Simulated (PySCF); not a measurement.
**singlet [SiF3]− at 6 levels**

We compute a comparison of 6 runs (BLYP/aug-cc-pVDZ, M06-L/aug-cc-pVDZ, PBE/aug-cc-pVDZ, SVWN5/aug-cc-pVDZ, revPBE/aug-cc-pVDZ, CCSD(T)/aug-cc-pVDZ) of singlet [SiF3]−. 

The calculation is run with PySCF 2.14.0.

1 further run of the same task is left out (set aside as unsound or not needed). Runs told in other sessions of the task aren't counted.

**1. The molecule**

[SiF3]−: 4 atoms, total charge -1, spin state singlet. As SMILES of the parent species, `F[Si](F)F`. Geometry: relaxed at GFN2-xTB. That shape belongs to the parent species and isn't relaxed for this state.

Bond lengths: F1–Si2 1.590 Å, Si2–F3 1.590 Å, Si2–F4 1.590 Å. Angles: F1–Si2–F3 104.5°, F1–Si2–F4 104.3°, F3–Si2–F4 104.5°.

**2. A single-point energy at BLYP/aug-cc-pVDZ (run 1)**

The input, input.xyz:

```xyz
4
F3Si
F      0.787890    -0.508980     1.119030
Si    -0.325240     0.244050     0.268860
F     -0.962750    -0.889100    -0.646850
F      0.500100     1.154030    -0.741040
```

The input, run.py:

```python
from pyscf import gto, dft

system = gto.M(
    atom='input.xyz',
    spin=0,
    basis='aug-cc-pvdz',
    max_memory=1860,
    verbose=3,
    charge=-1,
)

mf = dft.RKS(system)
mf.xc = 'blyp'
mf.grids.level = 5
mf.conv_tol = 1e-10
mf.kernel()
if not mf.converged:
    mf = mf.newton().run(mf.mo_coeff, mf.mo_occ)

e_tot = mf.e_tot
print('E(%s) = %.9f' % ('BLYP', e_tot))
```

Command:

```
$ OMP_NUM_THREADS=1 python run.py
```

Log:

```text
converged SCF energy = -589.226649344072
E(BLYP) = -589.226649344
```

Run time: 14 s. Hardware: 1 thread of Arm Neoverse V1, shared host; peak memory 0.48 GiB.

**3. The energy at M06-L/aug-cc-pVDZ (run 2)**

The input, calc.py:

```python
from pyscf import gto, dft

system = gto.Mole()
system.atom = '''
F        0.787890      -0.508980       1.119030
Si      -0.325240       0.244050       0.268860
F       -0.962750      -0.889100      -0.646850
F        0.500100       1.154030      -0.741040
'''
system.verbose = 3
system.charge = -1
system.basis = 'aug-cc-pvdz'
system.spin = 0
system.max_memory = 1860
system.build()

myscf = dft.RKS(system, xc='m06-l')
myscf.grids.level = 5
myscf.conv_tol = 1e-10
myscf.kernel()
if not myscf.converged:
    myscf = myscf.newton().run(myscf.mo_coeff, myscf.mo_occ)

energy = myscf.e_tot
print(f'total energy: {energy:.8f} hartree')
```

Command:

```
$ OMP_NUM_THREADS=1 python calc.py
```

Log:

```text
converged SCF energy = -589.198691833552
total energy: -589.19869183 hartree
```

Run time: 32 s. Hardware: 1 thread of Arm Neoverse V1, shared host; peak memory 0.53 GiB.

Runs 3 to 5 aren't shown in full; the table further down has their settings and results.

**4. A single-point energy at CCSD(T)/aug-cc-pVDZ (run 6)**

The input, run.py:

```python
from pyscf import gto, scf, cc

system = gto.Mole()
system.atom = '''
F      0.787890    -0.508980     1.119030
Si    -0.325240     0.244050     0.268860
F     -0.962750    -0.889100    -0.646850
F      0.500100     1.154030    -0.741040
'''
system.charge = -1
system.verbose = 3
system.max_memory = 1860
system.basis = 'aug-cc-pvdz'
system.spin = 0
system.build()

mf = scf.RHF(system)
mf.conv_tol = 1e-10
mf.kernel()
if not mf.converged:
    mf = mf.newton().run(mf.mo_coeff, mf.mo_occ)

mycc = cc.CCSD(mf, frozen=8)
mycc.kernel()
e_t = mycc.ccsd_t()
energy = mycc.e_tot + e_t
print('E = %.10f Eh' % energy)
```

Command:

```
$ OMP_NUM_THREADS=1 python run.py
```

Log:

```text
converged SCF energy = -587.463207409333
E(CCSD) = -588.1892802361991  E_corr = -0.7260728268661121
CCSD(T) correction = -0.0178050560918023
E = -588.2070852923 Eh
```

Wall time 58 s (1 thread of Arm Neoverse V1, shared host); peak memory 0.57 GiB.

**5. All runs side by side**

```csv
run,level,integration grid,frozen core orbitals,energy (Eh),HOMO energy (eV),LUMO energy (eV),HOMO–LUMO gap (eV),wall time
1,BLYP/aug-cc-pVDZ,5,–,-589.226649,1.05,3.69,2.65,14 s
2,M06-L/aug-cc-pVDZ,5,–,-589.198692,1.24,4.40,3.16,32 s
3,PBE/aug-cc-pVDZ,5,–,-588.817930,0.98,3.68,2.70,14 s
4,SVWN5/aug-cc-pVDZ,5,–,-586.209901,0.86,3.66,2.81,9 s
5,revPBE/aug-cc-pVDZ,5,–,-589.077162,1.05,3.66,2.61,14 s
6,CCSD(T)/aug-cc-pVDZ,–,8,-588.207085,-2.07,5.08,7.15,58 s
```

**6. Results**

| quantity | value |
| --- | --- |
| run 6: total energy | -588.20709 Eh |
| run 6: HOMO energy (Hartree–Fock orbitals) | -2.07 eV |
| run 6: LUMO energy (Hartree–Fock orbitals) | 5.08 eV |
| run 6: HOMO–LUMO gap (to an unbound level, set by the basis) | 7.15 eV |
| run 6: correlation energy (8 core orbitals frozen) | -743.9 mEh |
| run 6: (T) correction | -17.81 mEh |
| run 6: T1 diagnostic | 0.016 |

Over runs 1, 2, 3, 4, 5 the HOMO–LUMO gap runs from 2.61 eV (revPBE/aug-cc-pVDZ) to 3.16 eV (M06-L/aug-cc-pVDZ). The empty levels of an anion lie above zero and hang on the basis. Totals of different functionals can't be ranked against each other. In runs 1, 2, 3, 4, 5 the HOMO lies above zero, from self-interaction, a short basis or an electron that isn't bound. All runs together took 2.3 min, the longest 58 s.
